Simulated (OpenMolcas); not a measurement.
# doublet [SF6]+: levels of theory compared

We compute a comparison of 3 runs (ROMP2/cc-pVDZ, ROMP2/cc-pCVDZ, ROMP2/cc-pVTZ) of doublet [SF6]+. 

Program for the calculation: OpenMolcas 26.06.

**1. Starting point**

The species is [SF6]+ (7 atoms), meant as a doublet with charge +1. As SMILES of the parent species, `FS(F)(F)(F)(F)F`. Geometry: relaxed at GFN2-xTB. That shape belongs to the parent species and isn't relaxed for this state.

Bond lengths: F1–S2 1.591 Å, S2–F3 1.590 Å, S2–F4 1.590 Å, S2–F5 1.590 Å, S2–F6 1.590 Å, S2–F7 1.590 Å. Some angles: F1–S2–F3 90.0°, F1–S2–F4 90.0°, F1–S2–F5 180.0°, F1–S2–F6 90.0°, F1–S2–F7 90.0°, F3–S2–F4 180.0°, F3–S2–F5 90.0°, F3–S2–F6 90.0°, F3–S2–F7 90.0°, F4–S2–F5 90.0°.

**2. A single-point energy at ROMP2/cc-pVDZ (run 1)**

File job.inp:

```
* F6S ROMP2

&GATEWAY
 BASLIB
 $CurrDir
 COORD
 7
 angstrom
 F       -0.575340      -1.329720       0.656500
 S       -0.000020       0.000060       0.000020
 F        1.183370       0.012840       1.061880
 F       -1.182600      -0.012690      -1.062560
 F        0.574230       1.329720      -0.655870
 F       -0.892920       0.873020       0.984420
 F        0.893280      -0.873220      -0.984390
 BASIS
 cc-pVDZ
 GROUP
 NoSym

&SEWARD

&SCF
 UHF
 CHARGE
 1
 SPIN
 2
 PRORBITALS
 1 1

&RASSCF
 FILEORB
 $Project.UnaOrb
 SPIN
 2
 NACTEL
 1 0 0
 INACTIVE
 34
 RAS2
 1
 OUTORBITALS
 Canonical
 ORBLISTING
 Nothing

&CASPT2
 IPEA
 0.0
 FROZEN
 11
```

The basis set cc-pVDZ is read from a file made from the Basis Set Exchange's data (not shown).

On the command line:

```sh
$ export MOLCAS_MEM=1860
$ pymolcas job.inp > job.log
```

Standard output:

```text
--- Start Module: gateway ---
[...]
--- Stop Module: gateway /rc=_RC_ALL_IS_WELL_ ---
[...]
      Basis functions          102
[...]
       Convergence after  56 Iterations
[...]
::    Total SCF energy                               -993.4261231880
[...]
      Total spin, S                                     0.5037631574
[...]
--- Start Module: rasscf ---
[...]
      Number of active orbitals                  1
[...]
      Spin quantum number                      0.5
[...]
      Active orbitals                            1
[...]
      Number of CSFs                             1
[...]
      Number of root(s) required                 1
[...]
      Convergence after  9 iterations
[...]
      printout of CI-coefficients larger than  0.05 for root  1
      energy=    -993.421192
      conf/sym  1     Coeff  Weight
             1  u   1.00000 1.00000
      Natural orbitals and occupation numbers for root  1
      sym 1:   1.000000
      ************************************************************************************************************************
      *                                                    Final results                                                     *
[...]
::    RASSCF root number  1 Total energy:   -993.42119224
[...]
      Total electronic charge=   69.000000
      Total            charge=    1.000000
[...]
      Dipole Moment (debye):
      Origin of the operator (angstrom)=   -0.0000    0.0000    0.0000
                   X= -1.6169E+00               Y= -3.7341E+00               Z=  1.8448E+00           Total=  4.4678E+00
      Center of Charge (angstrom)
[...]
--- Stop Module: rasscf /rc=_RC_ALL_IS_WELL_ ---
[...]
--- Start Module: caspt2 ---
[...]
      E2 (Variational):          -1.2757062029
      Total energy:            -994.6968984442
[...]
      Reference weight:           0.77343
[...]
::    CASPT2 Root  1     Total energy:   -994.69689844
[...]
```

Run time: 44 s. Hardware: 1 thread of Intel Xeon Platinum 8488C (Sapphire Rapids), shared host; peak memory 0.58 GiB.

**3. A single-point energy at ROMP2/cc-pCVDZ (run 2)**

File job.inp:

```
>>> EXPORT MOLCAS_PRINT=2
&GATEWAY
BasLib=$CurrDir
Coord
7
angstrom
F       -0.575340      -1.329720       0.656500
S       -0.000020       0.000060       0.000020
F        1.183370       0.012840       1.061880
F       -1.182600      -0.012690      -1.062560
F        0.574230       1.329720      -0.655870
F       -0.892920       0.873020       0.984420
F        0.893280      -0.873220      -0.984390
Basis=cc-pCVDZ
Group=NoSym
&SEWARD
&SCF
UHF
Charge=1
Spin=2
PrOrbitals=1 1
&RASSCF
FileOrb=$Project.UnaOrb
Spin=2
Nactel=1 0 0
Inactive=34
Ras2=1
OutOrbitals=Canonical
OrbListing=Nothing
&CASPT2
IPEA=0.0
Frozen=11
```

The basis set cc-pCVDZ is read from a file made from the Basis Set Exchange's data (not shown).

On the command line:

```sh
$ export MOLCAS_MEM=1860
$ pymolcas job.inp > job.log
```

Standard output:

```text
--- Start Module: gateway ---
[...]
--- Stop Module: gateway /rc=_RC_ALL_IS_WELL_ ---
[...]
      Basis functions          135
[...]
       Convergence after  56 Iterations
[...]
::    Total SCF energy                               -993.4369225665
[...]
      Total spin, S                                     0.5037742060
[...]
--- Start Module: rasscf ---
[...]
      Number of active orbitals                  1
[...]
      Spin quantum number                      0.5
[...]
      Active orbitals                            1
[...]
      Number of CSFs                             1
[...]
      Number of root(s) required                 1
[...]
      Convergence after  9 iterations
[...]
      printout of CI-coefficients larger than  0.05 for root  1
      energy=    -993.431969
      conf/sym  1     Coeff  Weight
             1  u   1.00000 1.00000
      Natural orbitals and occupation numbers for root  1
      sym 1:   1.000000
      ************************************************************************************************************************
      *                                                    Final results                                                     *
[...]
::    RASSCF root number  1 Total energy:   -993.43196881
[...]
      Total electronic charge=   69.000000
      Total            charge=    1.000000
[...]
      Dipole Moment (debye):
      Origin of the operator (angstrom)=   -0.0000    0.0000    0.0000
                   X= -1.6161E+00               Y= -3.7322E+00               Z=  1.8438E+00           Total=  4.4655E+00
      Center of Charge (angstrom)
[...]
--- Stop Module: rasscf /rc=_RC_ALL_IS_WELL_ ---
[...]
--- Start Module: caspt2 ---
[...]
      E2 (Variational):          -1.3009171556
      Total energy:            -994.7328859699
[...]
      Reference weight:           0.77229
[...]
::    CASPT2 Root  1     Total energy:   -994.73288597
[...]
```

It took 2 min on 1 thread of Intel Xeon Platinum 8488C (Sapphire Rapids), shared host; peak memory 1 GiB.

**4. A single-point energy at ROMP2/cc-pVTZ (RICD fitting) (run 3)**

File job.inp:

```
>>> EXPORT MOLCAS_PRINT=2
&GATEWAY
BASLIB = $CurrDir
COORD
7
angstrom
F       -0.575340      -1.329720       0.656500
S       -0.000020       0.000060       0.000020
F        1.183370       0.012840       1.061880
F       -1.182600      -0.012690      -1.062560
F        0.574230       1.329720      -0.655870
F       -0.892920       0.873020       0.984420
F        0.893280      -0.873220      -0.984390
BASIS = cc-pVTZ
GROUP = NoSym
RICD
&SEWARD
&SCF
UHF
CHARGE = 1
SPIN = 2
PRORBITALS = 1 1
&RASSCF
FILEORB = $Project.UnaOrb
SPIN = 2
NACTEL = 1 0 0
INACTIVE = 34
RAS2 = 1
OUTORBITALS = Canonical
ORBLISTING = Nothing
&CASPT2
IPEA = 0.0
FROZEN = 11
```

The basis set cc-pVTZ is read from a file made from the Basis Set Exchange's data (not shown).

On the command line:

```sh
$ export MOLCAS_MEM=1860
$ pymolcas job.inp > job.log
```

Standard output:

```text
--- Start Module: gateway ---
[...]
--- Stop Module: gateway /rc=_RC_ALL_IS_WELL_ ---
[...]
      Basis functions          214
[...]
       Convergence after  50 Iterations
[...]
::    Total SCF energy                               -993.7209071398
[...]
      Total spin, S                                     0.5041536262
[...]
--- Start Module: rasscf ---
[...]
      Number of active orbitals                  1
[...]
      Spin quantum number                      0.5
[...]
      Active orbitals                            1
[...]
      Number of CSFs                             1
[...]
      Number of root(s) required                 1
[...]
      Convergence after  9 iterations
[...]
      printout of CI-coefficients larger than  0.05 for root  1
      energy=    -993.715046
      conf/sym  1     Coeff  Weight
             1  u   1.00000 1.00000
      Natural orbitals and occupation numbers for root  1
      sym 1:   1.000000
      ************************************************************************************************************************
      *                                                    Final results                                                     *
[...]
::    RASSCF root number  1 Total energy:   -993.71504628
[...]
      Total electronic charge=   69.000000
      Total            charge=    1.000000
[...]
      Dipole Moment (debye):
      Origin of the operator (angstrom)=   -0.0000    0.0000    0.0000
                   X= -1.5763E+00               Y= -3.6404E+00               Z=  1.7984E+00           Total=  4.3557E+00
      Center of Charge (angstrom)
[...]
--- Stop Module: rasscf /rc=_RC_ALL_IS_WELL_ ---
[...]
--- Start Module: caspt2 ---
[...]
      E2 (Variational):          -1.7010951315
      Total energy:            -995.4161414065
[...]
      Reference weight:           0.74504
[...]
::    CASPT2 Root  1     Total energy:   -995.41614141
[...]
```

It took 3.4 min on 1 thread of Intel Xeon Platinum 8488C (Sapphire Rapids), shared host; peak memory 0.69 GiB.

**5. Overview of the runs**

```csv
run,level,integral approximation,energy (Eh),wall time
1,ROMP2/cc-pVDZ,none,-994.696898,44 s
2,ROMP2/cc-pCVDZ,none,-994.732886,2 min
3,ROMP2/cc-pVTZ (RICD fitting),RICD,-995.416141,3.4 min
```

**6. Outcome**

| quantity | value |
| --- | --- |
| run 3: total energy | -995.41614 Eh |

Over the runs the total energy spans 19.572 eV. All runs together took 6.1 min, the longest 3.4 min.
